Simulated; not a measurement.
**ZnH: a trial structure relaxed**

Aim: relax a trial structure of ZnH and see where it ends.

Method: DFT PBE, scalar-relativistic, plane waves, PAW.

3 further runs of the same task are left out: 2 that didn't finish, 1 set aside as unsound or not needed.

## 1. The structure to begin with

It takes space group P4_2/mmc (No. 131, tetragonal). Conventional cell: a = 3.664 Å, b = 3.664 Å, c = 5.182 Å, α = 90.00°, β = 90.00°, γ = 90.00°. Around Zn (site symmetry mmm) lie 4 H at 2.24 Å. Around H (site symmetry -4m2) lie 4 Zn at 2.24 Å.

As a file:

```cif
data_structure
_symmetry_space_group_name_H-M 'P4_2/mmc'
_symmetry_Int_Tables_number 131
_cell_length_a 3.6644
_cell_length_b 3.6644
_cell_length_c 5.1823
_cell_angle_alpha 90.000
_cell_angle_beta 90.000
_cell_angle_gamma 90.000
_cell_volume 69.59
loop_
_atom_site_label
_atom_site_type_symbol
_atom_site_symmetry_multiplicity
_atom_site_Wyckoff_symbol
_atom_site_fract_x
_atom_site_fract_y
_atom_site_fract_z
_atom_site_occupancy
Zn1 Zn 2 c 0.00000 0.50000 0.00000 1
H1 H 2 f 0.50000 0.50000 0.25000 1
```

The cell is invented: ordered vacancies on the anion sites of fluorite (P4_2/mmc, No. 131). The dimensions are guesses.

## 2. The guess as it stands, on a coarse mesh

The input, input.yaml:

```yaml
crystal:
  lattice:
    - [3.66443666, 0.0, 0.0]
    - [0.0, 3.66443666, 0.0]
    - [0.0, 0.0, 5.18229602]
  atoms:
    - { symbol: Zn, position: [0.0, 0.5, 0.0] }
    - { symbol: Zn, position: [0.5, 0.0, 0.5] }
    - { symbol: H, position: [0.5, 0.5, 0.25] }
    - { symbol: H, position: [0.5, 0.5, 0.75] }
basis:
  ecutwfc: 420
kpoints:
  mp_grid: { grid: [6, 6, 4] }
hamiltonian:
  xc: pbe
scf:
  occupations: { method: gaussian, width: 0.1 }
  lower_state_search: "off"
output:
  forces: true
  stress: true
  eigenvalues: true
```

Launch:

```console
> dft run input.yaml --threads 1 --pin off --max-ram 2048MiB --backend cpu --events-out ev --progress --plain --runs-dir out
```

Output, shortened:

```text
[...]
SCF converged after 6 iterations
Free energy (F): -6666.989081 eV
[...]
E sigma→0 (E₀):  -6666.987019 eV
Entropy (-TS):   -0.004123 eV (-1.031 meV/atom)
Fermi energy:    3.027428 eV
[...]
--- Forces (eV/Å), atoms counted from 1 ---
  atom   1  Zn     0.00000000     0.00000000    -0.00000000
  atom   2  Zn     0.00000000    -0.00000000    -0.00000000
  atom   3  H      0.00000000     0.00000000     0.00000000
  atom   4  H     -0.00000000     0.00000000    -0.00000000
[...]
--- Stress (GPa, compression-positive) ---
       -8.709824       0.000000       0.000000
        0.000000      -8.709824       0.000000
        0.000000       0.000000      -8.541769
  P = ⅓ Tr σ = -8.6538 GPa (-86.538 kbar)
--- Band table (eV; the first three rows and the last of 30) ---
  k-point 0: bands = ["-4.5347", "-3.6897", "-3.6313", "-3.6240", "-3.6240", "-3.5901", "-3.5578", "-3.5112", "-3.5042", "-3.4716", "-3.4716", "-0.0118", "2.0933", "5.9325", "7.6856", "7.6856", "9.5685"]
[...]
```

Wall time 1.7 s (1 thread of Arm Neoverse V2, shared host); peak memory 0.32 GiB.

The probe gives pressure -8.7 GPa, largest force 0.00 eV/Å, gap on this mesh none (metal). A cheap, loose relaxation comes first.

## 3. Rough relaxation on the coarse mesh

input.yaml: that of step 2 with these lines changed.

```diff
@@ -23 +23,6 @@
   eigenvalues: true
+relax:
+  adjacent_minimum: "off"
+  f_tol: 0.04
+  max_steps: 70
+  cell: { stress_tol: 0.4 }
```

Launch:

```console
> dft run input.yaml --threads 1 --pin off --max-ram 2048MiB --backend cpu --events-out ev --progress --plain --runs-dir out
```

Output:

```text
Warning: RAYON_NUM_THREADS=1 ignored (pool sized by the plan → 1); use --threads N
Engine: dft, aarch64-unknown-linux-gnu
Pseudopotentials: kind: paw
Pseudopotential: Zn, paw, valence charge 12, recommended cutoff 420 eV (normal), Zn.paw
Pseudopotential: H, paw, valence charge 1, recommended cutoff 420 eV (normal), H.paw
Functional definition: PBE
  parameter kappa = 0.804
  parameter beta = 0.06672455060314922
  exchange = pbe_x(kappa = kappa, mu = beta*pi^2/3)
  correlation = pbe_c(beta = beta)
Crystal: 4 atoms, lattice volume = 69.588 Å³
Basis set: ecut = 420 eV, 1337 PW (Γ), exchange–correlation on 50×50×72 points (8 copies of the dense FFT grid, shifted against one another)
Bands: 17, of which v1, the nominal top of the filled ones, is band 13 counted from 1 (12 counted from 0)
Symmetry: 16 space group operations
Space group: P42/mmc (ITA 131), of the structure as read, at distance tolerance 4.1e-5 Å
k-points: 30 of 144
Non-local potential: Zn, projectors of the file, l = 0: 2, l = 1: 2, l = 2: 3, l = 3: 1
Non-local potential: H, projectors of the file, l = 0: 2, l = 1: 1
PAW form: soft (Blöchl's): semilocal exchange-correlation on the pseudo side does not see the compensation charge
PAW one-centre angular grid: Zn, 590 points (default); XC on 64 Gauss nodes
PAW one-centre angular grid: H, 110 points (default); XC on 64 Gauss nodes
Initial density: superposition of atomic densities (neutral atoms: chi_scale 0, normalization atom), corrected by the library's trained network
Initial wavefunctions: pseudopotential atomic-orbital guess
Functional: x = pbe(κ = 0.804, μ = 0.2195149727645171), c = pbe(β = 0.06672455060314922)
SCF iter   1: F=—  HF=-6666.990009 eV  |F-HF|=—  |Δ(HF+E_count)|=         —  Δρ=2.48e-3  dr2=4.76e-3  ethr=1.77e-3  ⟨swp⟩=5.4  Hψ=2357  notcnv=0
preconditioner: auto → LDOS  [insulator: Δε(μ)=0.361 eV  Ē_g=9.297 eV  σ=0.100 eV  W_gap=0.73  n_scr=14 (ndim 8)  ℏωp=22.7 eV  f_vac=0.018  D(μ)=0.83/eV (n_scr^D=2)  ε∞_Penn≈7.0  β→1.0]
SCF iter   2: F=—  HF=-6666.989408 eV  |F-HF|=—  |Δ(HF+E_count)|=   6.01e-4  Δρ=1.36e-3  dr2=6.43e-4  ethr=1.83e-5  ⟨swp⟩=2.0  Hψ=1153  notcnv=0
SCF iter   3: F=—  HF=-6666.989762 eV  |F-HF|=—  |Δ(HF+E_count)|=   3.54e-4  Δρ=1.72e-3  dr2=1.19e-3  ethr=2.47e-6  ⟨swp⟩=2.0  Hψ=901  notcnv=0
SCF iter   4: F=—  HF=-6666.989069 eV  |F-HF|=—  |Δ(HF+E_count)|=   6.93e-4  Δρ=8.11e-5  dr2=2.79e-6  ethr=2.47e-6  ⟨swp⟩=2.0  Hψ=896  notcnv=0
SCF iter   5: F=—  HF=-6666.989081 eV  |F-HF|=—  |Δ(HF+E_count)|=   1.18e-5  Δρ=7.48e-6  dr2=5.33e-8  ethr=1.07e-8  ⟨swp⟩=2.1  Hψ=875  notcnv=0
SCF iter   6: F=-6666.989081 eV  HF=-6666.989081 eV  |F-HF|=7.72e-10  |Δ(HF+E_count)|=   3.27e-8  Δρ=1.63e-6  dr2=1.23e-9  ethr=2.05e-10  ⟨swp⟩=2.6  Hψ=1971  notcnv=0
SCF 1 converged in 6 iterations: F = -6666.989081 eV  dr2 = 1.23e-9
relax step   1: F+E_penalty+E_count = -6666.98908071 eV  Δ(F+E_penalty+E_count) = +0.000e0 eV  max|allowed force component| = 5.421e-20 eV/Å  Δτ_max = 0.0000 Å  P = -8.654 GPa  Ω = 69.588 Å³  (6 SCF iters, dr2 threshold 1.00e-7 eV, accepted)
Crystal: 4 atoms, lattice volume = 59.985 Å³
Basis set: ecut = 420 eV, 1157 PW (Γ), exchange–correlation on 50×50×72 points (8 copies of the dense FFT grid, shifted against one another)
Initial density: handed on by an earlier stage of this run
Initial wavefunctions: those handed on with the density
iter 1 solved again at ethr=1.11e-4 eV; its pass at ethr=3.10e-3 eV (dr2=2.89e-2 eV) is discarded
SCF iter   1: F=—  HF=-6667.509100 eV  |F-HF|=—  |Δ(HF+E_count)|=         —  Δρ=6.96e-3  dr2=2.93e-2  ethr=1.11e-4  ⟨swp⟩=1.0  Hψ=3171  notcnv=0
preconditioner: auto → none  [insulator: Δε(μ)=0.131 eV  Ē_g=9.661 eV  σ=0.100 eV  W_gap=0.57  n_scr=14 (ndim 8)  ℏωp=24.4 eV  f_vac=0.000  D(μ)=0.73/eV (n_scr^D=2)  ε∞_Penn≈7.4]
SCF iter   2: F=—  HF=-6667.500700 eV  |F-HF|=—  |Δ(HF+E_count)|=   8.40e-3  Δρ=2.78e-3  dr2=2.48e-3  ethr=1.11e-4  ⟨swp⟩=2.0  Hψ=991  notcnv=0
SCF iter   3: F=—  HF=-6667.499417 eV  |F-HF|=—  |Δ(HF+E_count)|=   1.28e-3  Δρ=1.05e-3  dr2=5.68e-4  ethr=9.53e-6  ⟨swp⟩=2.0  Hψ=1112  notcnv=0
SCF iter   4: F=—  HF=-6667.499317 eV  |F-HF|=—  |Δ(HF+E_count)|=   9.99e-5  Δρ=3.78e-4  dr2=8.38e-5  ethr=2.19e-6  ⟨swp⟩=2.9  Hψ=991  notcnv=0
SCF iter   5: F=—  HF=-6667.499331 eV  |F-HF|=—  |Δ(HF+E_count)|=   1.37e-5  Δρ=6.96e-5  dr2=3.07e-6  ethr=3.22e-7  ⟨swp⟩=2.3  Hψ=856  notcnv=0
SCF iter   6: F=-6667.499333 eV  HF=-6667.499333 eV  |F-HF|=1.65e-8  |Δ(HF+E_count)|=   1.53e-6  Δρ=6.61e-6  dr2=2.89e-8  ethr=1.54e-9  ⟨swp⟩=6.1  Hψ=2717  notcnv=0
SCF 2 converged in 6 iterations: F = -6667.499333 eV  dr2 = 2.89e-8
relax step   2: F+E_penalty+E_count = -6667.49933261 eV  Δ(F+E_penalty+E_count) = -5.103e-1 eV  max|allowed force component| = 7.047e-19 eV/Å  Δτ_max = 0.0000 Å  P = -8.011 GPa  Ω = 59.985 Å³  energy of the carried Pulay correction = +5.073e-3 eV  (6 SCF iters, dr2 threshold 4.00e-7 eV, accepted)
Crystal: 4 atoms, lattice volume = 51.717 Å³
Basis set: ecut = 420 eV, 1023 PW (Γ), exchange–correlation on 50×50×72 points (8 copies of the dense FFT grid, shifted against one another)
iter 1 solved again at ethr=1.43e-4 eV; its pass at ethr=3.10e-3 eV (dr2=3.71e-2 eV) is discarded
SCF iter   1: F=—  HF=-6667.902114 eV  |F-HF|=—  |Δ(HF+E_count)|=         —  Δρ=8.78e-3  dr2=3.78e-2  ethr=1.43e-4  ⟨swp⟩=1.0  Hψ=3195  notcnv=0
preconditioner: auto → Kerker (q_TF=auto, 2.433 Å⁻¹)  [metal: Δε(μ)=0.083 eV  Ē_g=10.192 eV  σ=0.100 eV  W_gap=0.41  n_scr=14 (ndim 8)  ℏωp=26.3 eV  f_vac=0.000  D(μ)=1.19/eV (n_scr^D=6)]
SCF iter   2: F=—  HF=-6667.893007 eV  |F-HF|=—  |Δ(HF+E_count)|=   9.11e-3  Δρ=3.90e-3  dr2=7.32e-3  ethr=1.43e-4  ⟨swp⟩=2.0  Hψ=965  notcnv=0
SCF iter   3: F=—  HF=-6667.890642 eV  |F-HF|=—  |Δ(HF+E_count)|=   2.37e-3  Δρ=2.36e-3  dr2=3.48e-3  ethr=2.82e-5  ⟨swp⟩=2.0  Hψ=967  notcnv=0
SCF iter   4: F=—  HF=-6667.889765 eV  |F-HF|=—  |Δ(HF+E_count)|=   8.77e-4  Δρ=7.84e-4  dr2=1.90e-4  ethr=1.34e-5  ⟨swp⟩=2.1  Hψ=918  notcnv=0
SCF iter   5: F=—  HF=-6667.889880 eV  |F-HF|=—  |Δ(HF+E_count)|=   1.15e-4  Δρ=1.51e-4  dr2=8.51e-6  ethr=7.31e-7  ⟨swp⟩=2.1  Hψ=950  notcnv=0
SCF iter   6: F=—  HF=-6667.889882 eV  |F-HF|=—  |Δ(HF+E_count)|=   2.57e-6  Δρ=4.90e-5  dr2=1.65e-6  ethr=3.27e-8  ⟨swp⟩=2.0  Hψ=802  notcnv=0
SCF iter   7: F=-6667.889882 eV  HF=-6667.889882 eV  |F-HF|=1.93e-9  |Δ(HF+E_count)|=   1.07e-8  Δρ=1.16e-5  dr2=9.29e-8  ethr=1.54e-9  ⟨swp⟩=5.8  Hψ=2612  notcnv=0
SCF 3 converged in 7 iterations: F = -6667.889882 eV  dr2 = 9.29e-8
relax step   3: F+E_penalty+E_count = -6667.88988223 eV  Δ(F+E_penalty+E_count) = -3.905e-1 eV  max|allowed force component| = 9.690e-19 eV/Å  Δτ_max = 0.0000 Å  P = -6.649 GPa  Ω = 51.717 Å³  energy of the carried Pulay correction = +1.009e-2 eV  (7 SCF iters, dr2 threshold 4.00e-7 eV, accepted)
Crystal: 4 atoms, lattice volume = 44.473 Å³
Basis set: ecut = 420 eV, 871 PW (Γ), exchange–correlation on 50×50×72 points (8 copies of the dense FFT grid, shifted against one another)
iter 1 solved again at ethr=1.74e-4 eV; its pass at ethr=3.10e-3 eV (dr2=4.54e-2 eV) is discarded
SCF iter   1: F=—  HF=-6668.130721 eV  |F-HF|=—  |Δ(HF+E_count)|=         —  Δρ=1.11e-2  dr2=4.55e-2  ethr=1.74e-4  ⟨swp⟩=1.1  Hψ=3552  notcnv=0
preconditioner: auto → Kerker (q_TF=auto, 2.495 Å⁻¹)  [metal: Δε(μ)=0.033 eV  Ē_g=10.874 eV  σ=0.100 eV  W_gap=0.18  n_scr=14 (ndim 8)  ℏωp=28.4 eV  f_vac=0.000  D(μ)=1.86/eV (n_scr^D=14)]
SCF iter   2: F=—  HF=-6668.119324 eV  |F-HF|=—  |Δ(HF+E_count)|=   1.14e-2  Δρ=4.18e-3  dr2=7.10e-3  ethr=1.74e-4  ⟨swp⟩=2.0  Hψ=973  notcnv=0
SCF iter   3: F=—  HF=-6668.116243 eV  |F-HF|=—  |Δ(HF+E_count)|=   3.08e-3  Δρ=2.85e-3  dr2=3.85e-3  ethr=2.73e-5  ⟨swp⟩=2.0  Hψ=1046  notcnv=0
SCF iter   4: F=—  HF=-6668.115070 eV  |F-HF|=—  |Δ(HF+E_count)|=   1.17e-3  Δρ=8.88e-4  dr2=1.76e-4  ethr=1.48e-5  ⟨swp⟩=2.3  Hψ=925  notcnv=0
SCF iter   5: F=—  HF=-6668.115207 eV  |F-HF|=—  |Δ(HF+E_count)|=   1.37e-4  Δρ=1.58e-4  dr2=7.40e-6  ethr=6.78e-7  ⟨swp⟩=2.0  Hψ=873  notcnv=0
SCF iter   6: F=—  HF=-6668.115209 eV  |F-HF|=—  |Δ(HF+E_count)|=   1.82e-6  Δρ=4.34e-5  dr2=1.02e-6  ethr=2.85e-8  ⟨swp⟩=2.4  Hψ=904  notcnv=0
SCF iter   7: F=-6668.115209 eV  HF=-6668.115209 eV  |F-HF|=2.94e-8  |Δ(HF+E_count)|=   6.39e-8  Δρ=1.16e-5  dr2=9.55e-8  ethr=1.54e-9  ⟨swp⟩=6.3  Hψ=2713  notcnv=0
SCF 4 converged in 7 iterations: F = -6668.115209 eV  dr2 = 9.55e-8
relax step   4: F+E_penalty+E_count = -6668.11520881 eV  Δ(F+E_penalty+E_count) = -2.253e-1 eV  max|allowed force component| = 9.080e-19 eV/Å  Δτ_max = 0.0000 Å  P = -2.326 GPa  Ω = 44.473 Å³  energy of the carried Pulay correction = +1.508e-2 eV  (7 SCF iters, dr2 threshold 4.00e-7 eV, accepted)
Crystal: 4 atoms, lattice volume = 41.284 Å³
Basis set: ecut = 420 eV, 807 PW (Γ), exchange–correlation on 50×50×72 points (8 copies of the dense FFT grid, shifted against one another)
iter 1 solved again at ethr=6.25e-5 eV; its pass at ethr=3.10e-3 eV (dr2=1.63e-2 eV) is discarded
SCF iter   1: F=—  HF=-6668.138722 eV  |F-HF|=—  |Δ(HF+E_count)|=         —  Δρ=6.83e-3  dr2=1.63e-2  ethr=6.25e-5  ⟨swp⟩=2.0  Hψ=3765  notcnv=0
preconditioner: auto → Kerker (q_TF=auto, 2.526 Å⁻¹)  [metal: Δε(μ)=0.067 eV  Ē_g=11.323 eV  σ=0.100 eV  W_gap=0.36  n_scr=14 (ndim 8)  ℏωp=29.5 eV  f_vac=0.000  D(μ)=1.13/eV (n_scr^D=6)]
SCF iter   2: F=—  HF=-6668.134449 eV  |F-HF|=—  |Δ(HF+E_count)|=   4.27e-3  Δρ=2.86e-3  dr2=2.95e-3  ethr=6.25e-5  ⟨swp⟩=2.3  Hψ=927  notcnv=0
SCF iter   3: F=—  HF=-6668.133375 eV  |F-HF|=—  |Δ(HF+E_count)|=   1.07e-3  Δρ=1.70e-3  dr2=1.24e-3  ethr=1.13e-5  ⟨swp⟩=2.0  Hψ=859  notcnv=0
SCF iter   4: F=—  HF=-6668.132996 eV  |F-HF|=—  |Δ(HF+E_count)|=   3.79e-4  Δρ=6.26e-4  dr2=6.70e-5  ethr=4.77e-6  ⟨swp⟩=2.0  Hψ=876  notcnv=0
SCF iter   5: F=—  HF=-6668.133043 eV  |F-HF|=—  |Δ(HF+E_count)|=   4.70e-5  Δρ=9.51e-5  dr2=3.05e-6  ethr=2.58e-7  ⟨swp⟩=2.0  Hψ=882  notcnv=0
SCF iter   6: F=-6668.133043 eV  HF=-6668.133043 eV  |F-HF|=1.30e-7  |Δ(HF+E_count)|=   3.04e-7  Δρ=1.89e-5  dr2=2.24e-7  ethr=1.54e-9  ⟨swp⟩=8.2  Hψ=3379  notcnv=0
SCF 5 converged in 6 iterations: F = -6668.133043 eV  dr2 = 2.24e-7
relax step   5: F+E_penalty+E_count = -6668.13304315 eV  Δ(F+E_penalty+E_count) = -1.783e-2 eV  max|allowed force component| = 8.132e-19 eV/Å  Δτ_max = 0.0000 Å  P = +1.152 GPa  Ω = 41.284 Å³  energy of the carried Pulay correction = +1.748e-2 eV  (6 SCF iters, dr2 threshold 4.00e-7 eV, accepted)
Crystal: 4 atoms, lattice volume = 42.197 Å³
Basis set: ecut = 420 eV, 815 PW (Γ), exchange–correlation on 50×50×72 points (8 copies of the dense FFT grid, shifted against one another)
iter 1 solved again at ethr=5.54e-6 eV; its pass at ethr=3.10e-3 eV (dr2=1.44e-3 eV) is discarded
SCF iter   1: F=—  HF=-6668.136282 eV  |F-HF|=—  |Δ(HF+E_count)|=         —  Δρ=2.12e-3  dr2=1.63e-3  ethr=5.54e-6  ⟨swp⟩=2.2  Hψ=3552  notcnv=0
preconditioner: auto → none  [insulator: Δε(μ)=0.115 eV  Ē_g=11.331 eV  σ=0.100 eV  W_gap=0.58  n_scr=14 (ndim 8)  ℏωp=29.1 eV  f_vac=0.000  D(μ)=1.31/eV (n_scr^D=6)  ε∞_Penn≈7.6]
SCF iter   2: F=—  HF=-6668.135842 eV  |F-HF|=—  |Δ(HF+E_count)|=   4.40e-4  Δρ=9.76e-4  dr2=1.80e-4  ethr=5.54e-6  ⟨swp⟩=2.0  Hψ=890  notcnv=0
SCF iter   3: F=—  HF=-6668.135727 eV  |F-HF|=—  |Δ(HF+E_count)|=   1.15e-4  Δρ=3.46e-4  dr2=4.73e-5  ethr=6.93e-7  ⟨swp⟩=2.1  Hψ=911  notcnv=0
SCF iter   4: F=—  HF=-6668.135715 eV  |F-HF|=—  |Δ(HF+E_count)|=   1.18e-5  Δρ=1.06e-4  dr2=4.26e-6  ethr=1.82e-7  ⟨swp⟩=2.5  Hψ=912  notcnv=0
SCF iter   5: F=-6668.135715 eV  HF=-6668.135715 eV  |F-HF|=4.03e-8  |Δ(HF+E_count)|=   2.40e-7  Δρ=2.17e-5  dr2=1.23e-7  ethr=1.54e-9  ⟨swp⟩=4.9  Hψ=3108  notcnv=0
SCF 6 converged in 5 iterations: F = -6668.135715 eV  dr2 = 1.23e-7
relax step   6: F+E_penalty+E_count = -6668.13571467 eV  Δ(F+E_penalty+E_count) = -2.672e-3 eV  max|allowed force component| = 3.456e-19 eV/Å  Δτ_max = 0.0000 Å  P = -0.035 GPa  Ω = 42.197 Å³  energy of the carried Pulay correction = +1.678e-2 eV  (5 SCF iters, dr2 threshold 4.00e-7 eV, accepted)
Basis set: ecut = 420 eV, 815 PW (Γ), exchange–correlation on 48×48×60 points (8 copies of the dense FFT grid, shifted against one another)
Initial wavefunctions: pseudopotential atomic-orbital guess (no wavefunctions were taken with the density)
iter 1 solved again at ethr=1.76e-7 eV; its pass at ethr=3.10e-3 eV (dr2=4.58e-5 eV) is discarded
SCF iter   1: F=—  HF=-6668.126309 eV  |F-HF|=—  |Δ(HF+E_count)|=         —  Δρ=7.29e-4  dr2=4.48e-5  ethr=1.76e-7  ⟨swp⟩=3.0  Hψ=3679  notcnv=0
preconditioner: auto → none  [insulator: Δε(μ)=0.115 eV  Ē_g=11.301 eV  σ=0.100 eV  W_gap=0.58  n_scr=14 (ndim 8)  ℏωp=29.1 eV  f_vac=0.000  D(μ)=1.32/eV (n_scr^D=6)  ε∞_Penn≈7.7]
SCF iter   2: F=—  HF=-6668.126374 eV  |F-HF|=—  |Δ(HF+E_count)|=   6.46e-5  Δρ=6.88e-4  dr2=8.06e-5  ethr=1.72e-7  ⟨swp⟩=2.0  Hψ=902  notcnv=0
SCF iter   3: F=—  HF=-6668.126403 eV  |F-HF|=—  |Δ(HF+E_count)|=   2.98e-5  Δρ=2.22e-4  dr2=1.17e-5  ethr=1.72e-7  ⟨swp⟩=2.0  Hψ=902  notcnv=0
SCF iter   4: F=—  HF=-6668.126396 eV  |F-HF|=—  |Δ(HF+E_count)|=   7.76e-6  Δρ=2.69e-5  dr2=8.49e-8  ethr=4.51e-8  ⟨swp⟩=2.0  Hψ=896  notcnv=0
SCF iter   5: F=—  HF=-6668.126394 eV  |F-HF|=—  |Δ(HF+E_count)|=   1.59e-6  Δρ=1.08e-6  dr2=2.03e-10  ethr=9.85e-12  ⟨swp⟩=3.1  Hψ=2322  notcnv=0
SCF iter   6: F=-6668.126394 eV  HF=-6668.126394 eV  |F-HF|=1.00e-11  |Δ(HF+E_count)|=  1.98e-10  Δρ=1.73e-7  dr2=6.48e-12  ethr=1.00e-12  ⟨swp⟩=1.3  Hψ=1560  notcnv=0
SCF 7 converged in 6 iterations: F = -6668.126394 eV  dr2 = 6.48e-12
relax step   7: F+E_penalty+E_count = -6668.12639412 eV  Δ(F+E_penalty+E_count) = +9.321e-3 eV  max|allowed force component| = 3.388e-19 eV/Å  Δτ_max = 0.0000 Å  P = -0.104 GPa  Ω = 42.197 Å³  stress off target by 1.31e-1 GPa  SCF on the basis re-selected at this cell (its energy is not comparable with the rows above)  (6 SCF iters)
basis re-selected at this cell: Δ(F+E_penalty+E_count) = +9.321e-3 eV, ΔP = -0.069 GPa vs the last step (what re-selecting the basis moved, of the pressure what is left beyond the Pulay correction that the steps carried, after the strain that the cell walked since its last selection, with what the two solves' SCF thresholds leave and, on support functions, any second-order correction that the steps lacked; it is no measure of the basis error at this ecutwfc). The dense FFT grid was sized anew with the basis: this SCF ran on 24×24×30 points, the steps before it on 25×25×36, so part of this shift can come from that change (see relax.cell in the input reference). This SCF's stress stands 1.31e-1 GPa from its target on what of the cell is left free (relax.cell.stress_tol is 4.00e-1 GPa) and its largest allowed force component is 3.39e-19 eV/Å (relax.f_tol is 4.00e-2 eV/Å): within both
SCF converged after 6 iterations
Free energy (F): -6668.126394 eV
Harris-Foulkes:  -6668.126394 eV  (|F-HF|=1.00e-11)
Internal energy: -6668.119773 eV  (E = F + TS)
E sigma→0 (E₀):  -6668.123083 eV
Entropy (-TS):   -0.006621 eV (-1.655 meV/atom)
Fermi energy:    8.094273 eV
--- Per-component energies (eV) ---
  E_band       = 30.859561
  E_kinetic    = 287.383010
  E_local      = -3418.725123  (includes V_loc(G=0)·N_el)
  E_nonlocal   = 1228.605799
  E_hartree    = 1425.695899
  E_xc         = -291.450713
  E_vxc        = -125.976552  (∫ρ·V_xc dr)
  E_paw        = -3654.763602  (= ΣΔE_a)
  E_vpaw       = -791.816423  (= ΣTr[D̂ρ^β])
  E_aug_tail   = -0.002898  (compensation charges beyond the density's cutoff)
  E_ewald      = -2244.862146
  E_smearing   = -0.006621  (= −TS)
  E_closure    = -0.000000  (closes the sum)
  Σ components = -6668.126394   (vs F -6668.126394, Δ=0.00e0)
--- Forces (eV/Å), atoms counted from 1 ---
  atom   1  Zn     0.00000000    -0.00000000     0.00000000
  atom   2  Zn    -0.00000000     0.00000000     0.00000000
  atom   3  H     -0.00000000    -0.00000000     0.00000000
  atom   4  H      0.00000000     0.00000000    -0.00000000
  max |Σ_I F_I| component: 2.17e-19 eV/Å
--- Stress (GPa, compression-positive) ---
       -0.131412       0.000000      -0.000000
        0.000000      -0.131412       0.000000
       -0.000000       0.000000      -0.049580
  P = ⅓ Tr σ = -0.1041 GPa (-1.041 kbar)
--- Band table (eV; the first three rows and the last of 30) ---
  k-point 0: bands = ["-3.1509", "0.1853", "0.1916", "0.4793", "0.5169", "0.5169", "0.7543", "0.7685", "0.9069", "0.9481", "0.9481", "2.7693", "7.2495", "12.4042", "13.7766", "13.7766", "16.3652"]
  k-point 1: bands = ["-2.7050", "-0.0443", "0.2740", "0.4134", "0.5690", "0.5690", "0.7102", "0.7887", "0.8806", "0.8806", "0.8865", "1.4372", "9.5055", "12.5263", "14.3558", "14.3558", "15.8368"]
  k-point 2: bands = ["-1.4431", "-1.4431", "0.4314", "0.4314", "0.6687", "0.6687", "0.6950", "0.6950", "0.7656", "0.7656", "0.8375", "0.8375", "12.3014", "12.3014", "15.8835", "15.8835", "16.1796"]
  k-point 29: bands = ["-0.3319", "-0.3319", "0.3792", "0.3792", "0.5659", "0.5659", "0.7909", "0.7909", "0.9392", "0.9392", "4.1996", "4.1996", "8.4188", "8.4188", "9.6674", "9.6674", "10.6056"]
--- Relaxed structure (6 steps of the walk, 6 accepted, 1 SCFs on fresh bases) ---
  F+E_penalty+E_count = -6668.12639412 eV   max|allowed force component| = 3.388e-19 eV/Å   (the final SCF, on the basis selected at the relaxed cell)
  cell:  # Å, volume = 42.1968 Å³
    - [3.0746234932520995, 1.3940944217013066e-34, 2.2777360034619977e-32]
    - [-1.2332373730434634e-33, 3.0746234932520995, 1.2439611762873196e-33]
    - [3.0270835716908967e-32, 1.759226765542809e-33, 4.463706629647859]
  atoms:
    - { symbol: Zn, position: [4.322634812904773e-34, 0.5, 2.903409537482443e-36] }
    - { symbol: Zn, position: [0.5, -2.181334357022732e-36, 0.5] }
    - { symbol: H, position: [0.5, 0.5, 0.25] }
    - { symbol: H, position: [0.5, 0.5, 0.75] }
```

It took 13 s on 1 thread of Arm Neoverse V2, shared host; peak memory 0.33 GiB.

Step by step:

| step | E - E(step 1) (eV/cell) | largest force component (eV/Å) | pressure (GPa) | volume (Å³) |
| --- | --- | --- | --- | --- |
| 1 | 0.0000 | 0.0000 | -8.65 | 69.59 |
| 2 | -0.5103 | 0.0000 | -8.01 | 59.98 |
| 3 | -0.9008 | 0.0000 | -6.65 | 51.72 |
| 4 | -1.1261 | 0.0000 | -2.33 | 44.47 |
| 5 | -1.1440 | 0.0000 | 1.15 | 41.28 |
| 6 | -1.1466 | 0.0000 | -0.03 | 42.20 |
| 7 | -1.1373 | 0.0000 | -0.10 | 42.20 |

Step 1 is the start. Step 7 repeats the geometry before it on a plane-wave basis chosen anew for that cell, so its energy need not be comparable with the rows above.

|  | before | after | change |
| --- | --- | --- | --- |
| a (Å) | 3.664 | 3.075 | -16.1 % |
| b (Å) | 3.664 | 3.075 | -16.1 % |
| c (Å) | 5.182 | 4.464 | -13.9 % |
| volume (Å³/atom) | 17.40 | 10.55 | -39.4 % |
| shortest distance (Å) | 2.244 | 1.900 | -15.3 % |
| space group (0.01 Å) | P4_2/mmc | P4_2/mmc | same |

The run keeps the 16 symmetry operations of the start, so it could not have lowered the symmetry.

[end of part 1 of 2]
